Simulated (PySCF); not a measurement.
# C2H6SSi: core binding energies at several levels of theory

Aim: compute the core binding energies of C2H6SSi (`C=CS[SiH3]`) at several levels, and see how far they spread and what each costs.

Computed with PySCF 2.14.0, with density-fitted response routines of our own, on a single molecule in the gas phase. Atoms are numbered from 0 throughout.

## (1) Starting geometry

10 atoms, charge 0, multiplicity 1; geometry from: GFN2-xTB. The atoms were then displaced at random by about 0.01 Å, so the start is not that level's minimum.

Bonds of the start (Å): C0–C1 1.35, C1–S2 1.77, S2–Si3 2.12, C0–H4 1.05, C0–H5 1.07, C1–H6 1.09, Si3–H7 1.45, Si3–H8 1.47, Si3–H9 1.48.

## (2) Relaxing the molecule at PBE0-D3(BJ)/def2-SVP

What the job is given:

```
{"job": {"xc": "PBE0", "basis": "def2-SVP", "d3": "d3bj", "grid": 1, "shake": 0.01, "kind": "geom"}, "charge": 0, "multiplicity": 1}
C      1.575820    -0.478350     0.063700
C      1.212270     0.737970    -0.393780
S     -0.410730     1.423280    -0.539500
Si    -1.699420    -0.100720     0.168610
H      2.586460    -0.757220     0.085640
H      0.829380    -1.166970     0.404510
H      1.966140     1.447650    -0.736560
H     -1.573040    -1.270690    -0.686800
H     -1.412150    -0.401570     1.580520
H     -3.024300     0.545680     0.032610
```

Launch:

```sh
> OMP_NUM_THREADS=1 python probes_run.py task.json out
```

The driver reads the jobs from task.json and runs them one after another.

Output:

```text
step   0  E = -766.86009913  max force = 0.035463
step   1  E = -766.86325844  max force = 0.009750
step   2  E = -766.86370164  max force = 0.002656
step   3  E = -766.86354671  max force = 0.005049
step   4  E = -766.86386789  max force = 0.000520
step   5  E = -766.86387557  max force = 0.000606
step   6  E = -766.86387999  max force = 0.000067
optimisation converged
```

Wall time 18 s (1 thread of Arm Neoverse V2, shared host); peak memory 0.38 GiB.

Relaxation path: (the energy doesn't fall at every step)

| step | energy from step 0 (eV) | largest force component (eV/Å) |
| --- | --- | --- |
| 0 | 0.0000 | 1.8236 |
| 1 | -0.0860 | 0.5014 |
| 2 | -0.0980 | 0.1366 |
| 3 | -0.0938 | 0.2596 |
| 4 | -0.1026 | 0.0267 |
| 5 | -0.1028 | 0.0312 |
| 6 | -0.1029 | 0.0034 |

Close pairs (by a distance rule), those that changed most:

```csv
bond,before (Å),after (Å),change (Å)
C0–H4,1.049,1.092,+0.044
Si3–H7,1.455,1.493,+0.038
S2–Si3,2.118,2.150,+0.032
C0–H5,1.071,1.094,+0.022
Si3–H8,1.472,1.493,+0.021
C0–C1,1.349,1.336,-0.014
Si3–H9,1.480,1.489,+0.009
C1–S2,1.768,1.761,-0.007
```

The final coordinates are the input of the step that follows.

```
                         at the end point                value
  point group (found at 0.08 Å tolerance)                   Cs
rotational constants (GHz, main isotopes)  6.991, 3.280, 2.293
                        dipole moment (D)                 1.02
```

## (3) X-ray photoelectron lines: SCAN, X2C

What the job is given:

```
{"job": {"kind": "xps"}, "charge": 0, "multiplicity": 1}
C      1.525635    -0.553566    -0.098049
C      1.229323     0.711410    -0.407635
S     -0.327685     1.534079    -0.391304
Si    -1.686412     0.008284     0.278112
H      2.559552    -0.899795    -0.164890
H      0.780574    -1.285732     0.225744
H      2.021265     1.397899    -0.726462
H     -1.717673    -1.150108    -0.663342
H     -1.325781    -0.482878     1.641024
H     -3.007229     0.696081     0.301237
```

Level: delta-SCF UKS SCAN, pcX-2 on the ionised atom, pcseg-1 elsewhere, spin-free X2C.

Output:

```text
ground state, core basis on atom 0 (C), 125 functions
  cycle   1  E = -768.95846254  |g| = 3.47e-01
  cycle   2  E = -768.93517519  |g| = 4.42e-01
  cycle   3  E = -768.99085550  |g| = 7.06e-02
  cycle   4  E = -768.99200437  |g| = 4.07e-02
  cycle   5  E = -768.99250908  |g| = 1.40e-02
  cycle   6  E = -768.99256567  |g| = 3.86e-03
  cycle   7  E = -768.99256934  |g| = 1.31e-03
  cycle   8  E = -768.99256961  |g| = 2.47e-04
  E(ground) = -769.04196194 Eh
hole in C 1s of atom 0
  cycle   1  E = -757.74153694  |g| = 1.51e+00
  cycle   2  E = -756.47029690  |g| = 2.04e+00
  cycle   3  E = -758.10276329  |g| = 5.93e-01
  cycle   4  E = -758.17094198  |g| = 5.01e-01
  cycle   5  E = -758.32666668  |g| = 8.23e-02
  cycle   6  E = -758.32905141  |g| = 3.91e-02
  cycle   7  E = -758.32999077  |g| = 1.10e-02
  cycle   8  E = -758.33008826  |g| = 2.66e-03
  cycle   9  E = -758.33010066  |g| = 1.44e-03
  cycle  10  E = -758.33010330  |g| = 5.74e-04
  cycle  11  E = -758.33010365  |g| = 2.81e-04
  E(ion) = -758.37917809 Eh   <S^2> = 0.7816   hole on atom = 1.000   binding energy = 290.149 eV
ground state, core basis on atom 1 (C), 125 functions
  cycle   1  E = -768.99309693  |g| = 6.17e-02
  cycle   2  E = -768.99236298  |g| = 5.85e-02
  cycle   3  E = -768.99280822  |g| = 4.20e-02
  cycle   4  E = -768.99329701  |g| = 6.37e-03
  cycle   5  E = -768.99331376  |g| = 6.51e-04
  cycle   6  E = -768.99331404  |g| = 2.18e-04
  E(ground) = -769.04292164 Eh
hole in C 1s of atom 1
  cycle   1  E = -757.70101328  |g| = 1.51e+00
  cycle   2  E = -756.14329666  |g| = 2.23e+00
  cycle   3  E = -758.16909423  |g| = 4.28e-01
  cycle   4  E = -758.06605965  |g| = 5.53e-01
  cycle   5  E = -758.25966529  |g| = 2.09e-01
  cycle   6  E = -758.28725035  |g| = 3.42e-02
  cycle   7  E = -758.28821991  |g| = 1.49e-02
  cycle   8  E = -758.28853754  |g| = 9.25e-03
  cycle   9  E = -758.28877141  |g| = 7.08e-03
  cycle  10  E = -758.28899556  |g| = 5.26e-03
  cycle  11  E = -758.28903170  |g| = 1.95e-03
  cycle  12  E = -758.28903449  |g| = 9.30e-04
  cycle  13  E = -758.28903440  |g| = 2.75e-04
  E(ion) = -758.33852430 Eh   <S^2> = 0.8560   hole on atom = 1.000   binding energy = 291.281 eV
ground state, core basis on atom 2 (S), 136 functions
  cycle   1  E = -769.13911978  |g| = 4.05e-01
  cycle   2  E = -769.13885697  |g| = 4.95e-02
  cycle   3  E = -769.13763737  |g| = 8.35e-02
  cycle   4  E = -769.13946193  |g| = 1.13e-02
  cycle   5  E = -769.13948625  |g| = 7.36e-03
  cycle   6  E = -769.13949964  |g| = 1.14e-03
  cycle   7  E = -769.13950161  |g| = 1.35e-04
  E(ground) = -769.17489687 Eh
hole in S 1s of atom 2
  cycle   1  E = -676.89417409  |g| = 5.08e+00
  cycle   2  E = -676.79262541  |g| = 2.35e+00
  cycle   3  E = -676.61746329  |g| = 1.53e+00
  cycle   4  E = -677.99701321  |g| = 4.35e-01
  cycle   5  E = -678.07992563  |g| = 2.69e-01
  cycle   6  E = -678.11457777  |g| = 9.47e-02
  cycle   7  E = -678.11812961  |g| = 3.69e-02
  cycle   8  E = -678.11887101  |g| = 5.37e-03
  cycle   9  E = -678.11888446  |g| = 2.07e-03
  cycle  10  E = -678.11888578  |g| = 6.41e-04
  cycle  11  E = -678.11888680  |g| = 1.92e-04
  E(ion) = -678.14534156 Eh   <S^2> = 0.7515   hole on atom = 1.000   binding energy = 2477.040 eV
hole in S 2p of atom 2
  cycle   1  E = -762.45266531  |g| = 1.53e+00
  cycle   2  E = -762.06102777  |g| = 1.48e+00
  cycle   3  E = -762.69992463  |g| = 5.69e-01
  cycle   4  E = -762.86448258  |g| = 2.64e-01
  cycle   5  E = -762.89779410  |g| = 1.07e-01
  cycle   6  E = -762.90334740  |g| = 3.35e-02
  cycle   7  E = -762.90394115  |g| = 7.90e-03
  cycle   8  E = -762.90397880  |g| = 1.17e-03
  cycle   9  E = -762.90398018  |g| = 7.18e-04
  cycle  10  E = -762.90398222  |g| = 5.69e-04
  cycle  11  E = -762.90398345  |g| = 4.65e-04
  E(ion) = -762.94553563 Eh   <S^2> = 0.7536   hole on atom = 1.001   binding energy = 169.510 eV
  2p3/2 = 169.234 eV   2p1/2 = 170.477 eV
ground state, core basis on atom 3 (Si), 136 functions
  cycle   1  E = -769.08450145  |g| = 2.87e-01
  cycle   2  E = -769.08439196  |g| = 4.41e-02
  cycle   3  E = -769.08388476  |g| = 5.39e-02
  cycle   4  E = -769.08472512  |g| = 1.13e-02
  cycle   5  E = -769.08475696  |g| = 2.41e-03
  cycle   6  E = -769.08475792  |g| = 5.52e-04
  cycle   7  E = -769.08475893  |g| = 1.18e-04
  E(ground) = -769.09261483 Eh
hole in Si 1s of atom 3
  cycle   1  E = -700.13295647  |g| = 4.35e+00
  cycle   2  E = -699.70938314  |g| = 2.33e+00
  cycle   3  E = -700.37618173  |g| = 1.04e+00
  cycle   4  E = -701.07613876  |g| = 4.20e-01
  cycle   5  E = -701.14946121  |g| = 2.78e-01
  cycle   6  E = -701.19038751  |g| = 8.95e-02
  cycle   7  E = -701.19475935  |g| = 2.02e-02
  cycle   8  E = -701.19497398  |g| = 7.90e-03
  cycle   9  E = -701.19500784  |g| = 2.77e-03
  cycle  10  E = -701.19501308  |g| = 8.69e-04
  cycle  11  E = -701.19501358  |g| = 3.30e-04
  E(ion) = -701.21153528 Eh   <S^2> = 0.7527   hole on atom = 1.000   binding energy = 1847.138 eV
hole in Si 2p of atom 3
  cycle   1  E = -764.79163092  |g| = 1.23e+00
  cycle   2  E = -764.35175950  |g| = 1.29e+00
  cycle   3  E = -764.98634540  |g| = 4.19e-01
  cycle   4  E = -765.10183273  |g| = 1.66e-01
  cycle   5  E = -765.10973750  |g| = 1.27e-01
  cycle   6  E = -765.11920724  |g| = 1.65e-02
  cycle   7  E = -765.11936069  |g| = 4.33e-03
  cycle   8  E = -765.11937108  |g| = 1.88e-03
  cycle   9  E = -765.11937429  |g| = 7.44e-04
  cycle  10  E = -765.11937339  |g| = 3.52e-04
  E(ion) = -765.13906976 Eh   <S^2> = 0.7529   hole on atom = 1.002   binding energy = 107.581 eV
  2p3/2 = 107.342 eV   2p1/2 = 107.966 eV
```

Wall time 22 s (1 thread of Arm Neoverse V2, shared host); peak memory 0.49 GiB.

The holes in one table. −ε is the ground-state orbital energy:

| hole | stands for | environment | ΔSCF (eV; 2p as the shell's mean) | −ε (eV) | ⟨S²⟩ |
| --- | --- | --- | --- | --- | --- |
| C1s on C0 | C0 | terminal =CH2 carbon | 290.15 | 273.8 | 0.782 |
| C1s on C1 | C1 | alkene CH | 291.28 (doubtful) | 274.9 | 0.856 |
| S1s on S2 | S2 | sulfur bonded to C, Si | 2477.04 | 2415.1 | 0.752 |
| S2p on S2 | S2 | sulfur bonded to C, Si | 169.65 | 158.2 | 0.754 |
| Si1s on Si3 | Si3 | silicon bonded to S, 3 H | 1847.14 | 1794.1 | 0.753 |
| Si2p on Si3 | Si3 | silicon bonded to S, 3 H | 107.55 | 96.9 | 0.753 |

Doubtful: the ion did not converge, its hole moved, or its ⟨S²⟩ is well above 0.75.

With the spin-orbit splitting: S2 2p3/2 169.23, 2p1/2 170.48 eV; Si3 2p3/2 107.34, 2p1/2 107.97 eV. The table gives each 2p level as the mean over the whole 2p shell (two parts 2p3/2, one part 2p1/2), which differs a little from the single hole in the log.

## (4) Core-electron binding energies: B3LYP, X2C

Same as in step 3 but for these lines:

```diff
@@ -1,2 +1,2 @@
-{"job": {"kind": "xps"}, "charge": 0, "multiplicity": 1}
+{"job": {"kind": "xps", "xc": "B3LYP"}, "charge": 0, "multiplicity": 1}
 C      1.525635    -0.553566    -0.098049
```

With the program's defaults for keys left out, this is: delta-SCF UKS B3LYP, pcX-2 on the ionised atom, pcseg-1 elsewhere, spin-free X2C.

Output:

```text
ground state, core basis on atom 0 (C), 125 functions
  cycle   1  E = -769.04151879  |g| = 3.05e-01
  cycle   2  E = -769.03288882  |g| = 3.53e-01
  cycle   3  E = -769.06689727  |g| = 6.27e-02
  cycle   4  E = -769.06777948  |g| = 3.07e-02
  cycle   5  E = -769.06805922  |g| = 6.62e-03
  cycle   6  E = -769.06807242  |g| = 2.11e-03
  cycle   7  E = -769.06807392  |g| = 3.44e-04
  E(ground) = -769.06811880 Eh
hole in C 1s of atom 0
  cycle   1  E = -757.81994980  |g| = 1.51e+00
  cycle   2  E = -756.83969964  |g| = 1.95e+00
  cycle   3  E = -758.26615267  |g| = 4.63e-01
  cycle   4  E = -758.31283900  |g| = 3.76e-01
  cycle   5  E = -758.39848528  |g| = 6.41e-02
  cycle   6  E = -758.40007695  |g| = 2.40e-02
  cycle   7  E = -758.40045257  |g| = 3.33e-03
  cycle   8  E = -758.40046651  |g| = 1.15e-03
  cycle   9  E = -758.40046911  |g| = 6.36e-04
  cycle  10  E = -758.40047045  |g| = 2.34e-04
  E(ion) = -758.40055280 Eh   <S^2> = 0.7676   hole on atom = 1.000   binding energy = 290.279 eV
ground state, core basis on atom 1 (C), 125 functions
  cycle   1  E = -769.06838962  |g| = 4.39e-02
  cycle   2  E = -769.06821254  |g| = 3.21e-02
  cycle   3  E = -769.06832166  |g| = 2.45e-02
  cycle   4  E = -769.06847390  |g| = 3.43e-03
  cycle   5  E = -769.06847719  |g| = 3.40e-04
  E(ground) = -769.06857903 Eh
hole in C 1s of atom 1
  cycle   1  E = -757.78344430  |g| = 1.52e+00
  cycle   2  E = -756.79026449  |g| = 2.03e+00
  cycle   3  E = -758.29753631  |g| = 3.64e-01
  cycle   4  E = -758.34879549  |g| = 1.56e-01
  cycle   5  E = -758.35920518  |g| = 5.33e-02
  cycle   6  E = -758.36079582  |g| = 1.73e-02
  cycle   7  E = -758.36103238  |g| = 4.11e-03
  cycle   8  E = -758.36108378  |g| = 2.50e-03
  cycle   9  E = -758.36111267  |g| = 1.37e-03
  cycle  10  E = -758.36112402  |g| = 5.50e-04
  cycle  11  E = -758.36112487  |g| = 1.99e-04
  E(ion) = -758.36122906 Eh   <S^2> = 0.7829   hole on atom = 1.000   binding energy = 291.362 eV
ground state, core basis on atom 2 (S), 136 functions
  cycle   1  E = -769.20217601  |g| = 2.23e-01
  cycle   2  E = -769.20228465  |g| = 3.78e-02
  cycle   3  E = -769.20229431  |g| = 2.50e-02
  cycle   4  E = -769.20240092  |g| = 6.83e-03
  cycle   5  E = -769.20241260  |g| = 1.70e-03
  cycle   6  E = -769.20241450  |g| = 3.97e-04
  E(ground) = -769.20264606 Eh
hole in S 1s of atom 2
  cycle   1  E = -677.03995603  |g| = 5.14e+00
  cycle   2  E = -677.21722589  |g| = 2.25e+00
  cycle   3  E = -677.55585053  |g| = 1.12e+00
  cycle   4  E = -678.14603894  |g| = 4.18e-01
  cycle   5  E = -678.22991094  |g| = 2.11e-01
  cycle   6  E = -678.25072528  |g| = 4.99e-02
  cycle   7  E = -678.25184773  |g| = 1.79e-02
  cycle   8  E = -678.25202049  |g| = 7.62e-04
  cycle   9  E = -678.25202136  |g| = 4.72e-04
  E(ion) = -678.25226730 Eh   <S^2> = 0.7515   hole on atom = 1.000   binding energy = 2474.886 eV
hole in S 2p of atom 2
  cycle   1  E = -762.53995632  |g| = 1.52e+00
  cycle   2  E = -762.35797899  |g| = 1.33e+00
  cycle   3  E = -762.88753796  |g| = 3.86e-01
  cycle   4  E = -762.95626207  |g| = 1.95e-01
  cycle   5  E = -762.97469612  |g| = 6.35e-02
  cycle   6  E = -762.97663456  |g| = 1.53e-02
  cycle   7  E = -762.97676376  |g| = 1.14e-03
  cycle   8  E = -762.97676487  |g| = 3.21e-04
  E(ion) = -762.97698690 Eh   <S^2> = 0.7527   hole on atom = 1.001   binding energy = 169.409 eV
  2p3/2 = 168.905 eV   2p1/2 = 170.131 eV
ground state, core basis on atom 3 (Si), 136 functions
  cycle   1  E = -769.13245788  |g| = 1.64e-01
  cycle   2  E = -769.13252973  |g| = 3.58e-02
  cycle   3  E = -769.13251618  |g| = 2.58e-02
  cycle   4  E = -769.13262917  |g| = 1.15e-02
  cycle   5  E = -769.13266414  |g| = 1.53e-03
  cycle   6  E = -769.13266520  |g| = 1.73e-04
  E(ground) = -769.13283863 Eh
hole in Si 1s of atom 3
  cycle   1  E = -700.21940749  |g| = 4.39e+00
  cycle   2  E = -700.26631166  |g| = 2.14e+00
  cycle   3  E = -700.87616305  |g| = 7.98e-01
  cycle   4  E = -701.21677700  |g| = 3.57e-01
  cycle   5  E = -701.28579489  |g| = 1.70e-01
  cycle   6  E = -701.30104025  |g| = 4.34e-02
  cycle   7  E = -701.30198978  |g| = 7.93e-03
  cycle   8  E = -701.30202917  |g| = 1.78e-03
  cycle   9  E = -701.30203239  |g| = 2.81e-04
  E(ion) = -701.30217478 Eh   <S^2> = 0.7520   hole on atom = 1.000   binding energy = 1845.766 eV
hole in Si 2p of atom 3
  cycle   1  E = -764.84793734  |g| = 1.22e+00
  cycle   2  E = -764.68725651  |g| = 1.12e+00
  cycle   3  E = -765.12046925  |g| = 2.89e-01
  cycle   4  E = -765.17247152  |g| = 1.17e-01
  cycle   5  E = -765.17809477  |g| = 7.27e-02
  cycle   6  E = -765.18095896  |g| = 8.21e-03
  cycle   7  E = -765.18099714  |g| = 1.56e-03
  cycle   8  E = -765.18099824  |g| = 5.84e-04
  cycle   9  E = -765.18099938  |g| = 1.53e-04
  E(ion) = -765.18113057 Eh   <S^2> = 0.7531   hole on atom = 1.002   binding energy = 107.531 eV
  2p3/2 = 107.287 eV   2p1/2 = 107.907 eV
```

It took 25 s on 1 thread of Arm Neoverse V2, shared host; peak memory 0.55 GiB.

The holes in one table. −ε is the ground-state orbital energy:

```
       hole  stands for               environment  ΔSCF (eV; 2p as the shell's mean)  −ε (eV)   ⟨S²⟩
  C1s on C0          C0      terminal =CH2 carbon                             290.28    277.2  0.768
  C1s on C1          C1                 alkene CH                             291.36    278.2  0.783
  S1s on S2          S2    sulfur bonded to C, Si                            2474.89   2425.3  0.752
  S2p on S2          S2    sulfur bonded to C, Si                             169.31    160.5  0.753
Si1s on Si3         Si3  silicon bonded to S, 3 H                            1845.77   1803.6  0.752
Si2p on Si3         Si3  silicon bonded to S, 3 H                             107.49     99.5  0.753
```

With the spin-orbit splitting: S2 2p3/2 168.91, 2p1/2 170.13 eV; Si3 2p3/2 107.29, 2p1/2 107.91 eV. The table gives each 2p level as the mean over the whole 2p shell (two parts 2p3/2, one part 2p1/2), which differs a little from the single hole in the log.

## (5) X-ray photoelectron lines: PBE0, X2C

Same as in step 4 but for these lines:

```diff
@@ -1,2 +1,2 @@
-{"job": {"kind": "xps", "xc": "B3LYP"}, "charge": 0, "multiplicity": 1}
+{"job": {"kind": "xps", "xc": "PBE0"}, "charge": 0, "multiplicity": 1}
 C      1.525635    -0.553566    -0.098049
```

Level: delta-SCF UKS PBE0, pcX-2 on the ionised atom, pcseg-1 elsewhere, spin-free X2C.

Output:

```text
ground state, core basis on atom 0 (C), 125 functions
  cycle   1  E = -768.63548519  |g| = 2.70e-01
  cycle   2  E = -768.63388280  |g| = 2.87e-01
  cycle   3  E = -768.65587258  |g| = 5.45e-02
  cycle   4  E = -768.65652907  |g| = 2.60e-02
  cycle   5  E = -768.65672920  |g| = 4.62e-03
  cycle   6  E = -768.65673555  |g| = 1.56e-03
  cycle   7  E = -768.65673730  |g| = 2.99e-04
  E(ground) = -768.65673400 Eh
hole in C 1s of atom 0
  cycle   1  E = -757.42840208  |g| = 1.51e+00
  cycle   2  E = -756.64415740  |g| = 1.82e+00
  cycle   3  E = -757.89324328  |g| = 4.31e-01
  cycle   4  E = -757.94884271  |g| = 3.09e-01
  cycle   5  E = -758.00689320  |g| = 6.07e-02
  cycle   6  E = -758.00843023  |g| = 1.86e-02
  cycle   7  E = -758.00867223  |g| = 3.37e-03
  cycle   8  E = -758.00869212  |g| = 1.51e-03
  cycle   9  E = -758.00869964  |g| = 7.76e-04
  cycle  10  E = -758.00870110  |g| = 2.61e-04
  E(ion) = -758.00873775 Eh   <S^2> = 0.7746   hole on atom = 1.000   binding energy = 289.747 eV
ground state, core basis on atom 1 (C), 125 functions
  cycle   1  E = -768.65789255  |g| = 5.99e-02
  cycle   2  E = -768.65771958  |g| = 3.24e-02
  cycle   3  E = -768.65771004  |g| = 3.29e-02
  cycle   4  E = -768.65799010  |g| = 1.83e-03
  cycle   5  E = -768.65799113  |g| = 3.03e-04
  E(ground) = -768.65802613 Eh
hole in C 1s of atom 1
  cycle   1  E = -757.39059681  |g| = 1.52e+00
  cycle   2  E = -756.58762892  |g| = 1.90e+00
  cycle   3  E = -757.90617976  |g| = 3.59e-01
  cycle   4  E = -757.95657843  |g| = 1.49e-01
  cycle   5  E = -757.96592504  |g| = 5.39e-02
  cycle   6  E = -757.96770514  |g| = 1.42e-02
  cycle   7  E = -757.96790917  |g| = 5.08e-03
  cycle   8  E = -757.96801649  |g| = 3.32e-03
  cycle   9  E = -757.96809078  |g| = 1.83e-03
  cycle  10  E = -757.96811040  |g| = 6.89e-04
  cycle  11  E = -757.96811138  |g| = 2.33e-04
  E(ion) = -757.96815569 Eh   <S^2> = 0.8041   hole on atom = 1.000   binding energy = 290.886 eV
ground state, core basis on atom 2 (S), 136 functions
  cycle   1  E = -768.79216540  |g| = 2.77e-01
  cycle   2  E = -768.79223516  |g| = 3.23e-02
  cycle   3  E = -768.79219299  |g| = 2.82e-02
  cycle   4  E = -768.79235444  |g| = 7.11e-03
  cycle   5  E = -768.79236597  |g| = 1.52e-03
  cycle   6  E = -768.79236579  |g| = 3.82e-04
  E(ground) = -768.79261985 Eh
hole in S 1s of atom 2
  cycle   1  E = -676.65170528  |g| = 5.13e+00
  cycle   2  E = -676.98125261  |g| = 2.11e+00
  cycle   3  E = -677.36286947  |g| = 9.54e-01
  cycle   4  E = -677.78398801  |g| = 3.66e-01
  cycle   5  E = -677.85070726  |g| = 1.63e-01
  cycle   6  E = -677.86314644  |g| = 3.55e-02
  cycle   7  E = -677.86373303  |g| = 1.21e-02
  cycle   8  E = -677.86381132  |g| = 5.00e-04
  cycle   9  E = -677.86381173  |g| = 2.95e-04
  E(ion) = -677.86405611 Eh   <S^2> = 0.7516   hole on atom = 1.000   binding energy = 2474.292 eV
hole in S 2p of atom 2
  cycle   1  E = -762.14148591  |g| = 1.52e+00
  cycle   2  E = -762.06685569  |g| = 1.22e+00
  cycle   3  E = -762.51351197  |g| = 3.33e-01
  cycle   4  E = -762.56543094  |g| = 1.64e-01
  cycle   5  E = -762.57844470  |g| = 5.09e-02
  cycle   6  E = -762.57970221  |g| = 1.17e-02
  cycle   7  E = -762.57977869  |g| = 8.71e-04
  cycle   8  E = -762.57977909  |g| = 2.19e-04
  E(ion) = -762.58003629 Eh   <S^2> = 0.7524   hole on atom = 1.001   binding energy = 169.053 eV
  2p3/2 = 168.738 eV   2p1/2 = 169.962 eV
ground state, core basis on atom 3 (Si), 136 functions
  cycle   1  E = -768.72091541  |g| = 2.08e-01
  cycle   2  E = -768.72092875  |g| = 2.92e-02
  cycle   3  E = -768.72081338  |g| = 3.12e-02
  cycle   4  E = -768.72105445  |g| = 9.13e-03
  cycle   5  E = -768.72107549  |g| = 1.04e-03
  cycle   6  E = -768.72107611  |g| = 7.11e-05
  E(ground) = -768.72116272 Eh
hole in Si 1s of atom 3
  cycle   1  E = -699.83874060  |g| = 4.38e+00
  cycle   2  E = -700.08642702  |g| = 1.97e+00
  cycle   3  E = -700.61361619  |g| = 6.87e-01
  cycle   4  E = -700.86145231  |g| = 2.98e-01
  cycle   5  E = -700.91164464  |g| = 1.29e-01
  cycle   6  E = -700.92048668  |g| = 2.96e-02
  cycle   7  E = -700.92093007  |g| = 5.13e-03
  cycle   8  E = -700.92094744  |g| = 1.21e-03
  cycle   9  E = -700.92094885  |g| = 2.55e-04
  E(ion) = -700.92101006 Eh   <S^2> = 0.7521   hole on atom = 1.000   binding energy = 1844.936 eV
hole in Si 2p of atom 3
  cycle   1  E = -764.44910560  |g| = 1.22e+00
  cycle   2  E = -764.38124690  |g| = 1.01e+00
  cycle   3  E = -764.73466443  |g| = 2.55e-01
  cycle   4  E = -764.77505619  |g| = 9.88e-02
  cycle   5  E = -764.77929716  |g| = 5.78e-02
  cycle   6  E = -764.78109642  |g| = 5.96e-03
  cycle   7  E = -764.78111682  |g| = 1.27e-03
  cycle   8  E = -764.78111856  |g| = 5.64e-04
  cycle   9  E = -764.78111924  |g| = 1.77e-04
  E(ion) = -764.78116551 Eh   <S^2> = 0.7539   hole on atom = 1.002   binding energy = 107.213 eV
  2p3/2 = 106.970 eV   2p1/2 = 107.587 eV
```

Wall time 24 s (1 thread of Arm Neoverse V2, shared host); peak memory 0.52 GiB.

Binding energies by hole, beside the orbital energy of the ground state; the difference holds orbital relaxation and, for a density functional, its self-interaction error:

| hole | stands for | environment | ΔSCF (eV; 2p as the shell's mean) | −ε (eV) | ⟨S²⟩ |
| --- | --- | --- | --- | --- | --- |
| C1s on C0 | C0 | terminal =CH2 carbon | 289.75 | 278.6 | 0.775 |
| C1s on C1 | C1 | alkene CH | 290.89 | 279.6 | 0.804 |
| S1s on S2 | S2 | sulfur bonded to C, Si | 2474.29 | 2430.0 | 0.752 |
| S2p on S2 | S2 | sulfur bonded to C, Si | 169.15 | 161.7 | 0.752 |
| Si1s on Si3 | Si3 | silicon bonded to S, 3 H | 1844.94 | 1807.3 | 0.752 |
| Si2p on Si3 | Si3 | silicon bonded to S, 3 H | 107.18 | 100.2 | 0.754 |

With the spin-orbit splitting: S2 2p3/2 168.74, 2p1/2 169.96 eV; Si3 2p3/2 106.97, 2p1/2 107.59 eV. The table gives each 2p level as the mean over the whole 2p shell (two parts 2p3/2, one part 2p1/2), which differs a little from the single hole in the log.

[end of part 1 of 3]
